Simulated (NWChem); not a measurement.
Molecule: C₃H₅F; SMILES FC1CC1

```xyz
9

F     -0.1988    -1.4616     0.0000
C      0.4689    -0.2629     0.0000
C     -0.1329     0.8785    -0.7616
C     -0.1329     0.8785     0.7616
H      1.5640    -0.4069     0.0000
H      0.5336     1.5663    -1.3053
H     -1.0949     0.6765    -1.2576
H     -1.0949     0.6765     1.2576
H      0.5336     1.5663     1.3053
```
Atoms are numbered in this order, from 1.

Results from NWChem. Pople sets run with spherical d functions. STO-3G and 3-21G are far too small for this property and stand as cheap habits. Geometry: optimised at PBE-D3(BJ)/def2-SVP. Field at 589 nm.

```csv
level,isotropic polarisability (bohr³),anisotropy (bohr³)
B3LYP/STO-3G,16.3,2.0
B3LYP/6-31G*,…,…
B3LYP/def2-SVP,31.8,1.7
B3LYP/def2-SVPD,37.7,3.4
B3LYP/aug-cc-pVDZ,38.7,3.8
```

**Question.** Complete the blanks.

**Answer.** 
- B3LYP/6-31G*, isotropic polarisability (bohr³): 30.9
- B3LYP/6-31G*, anisotropy (bohr³): 1.3
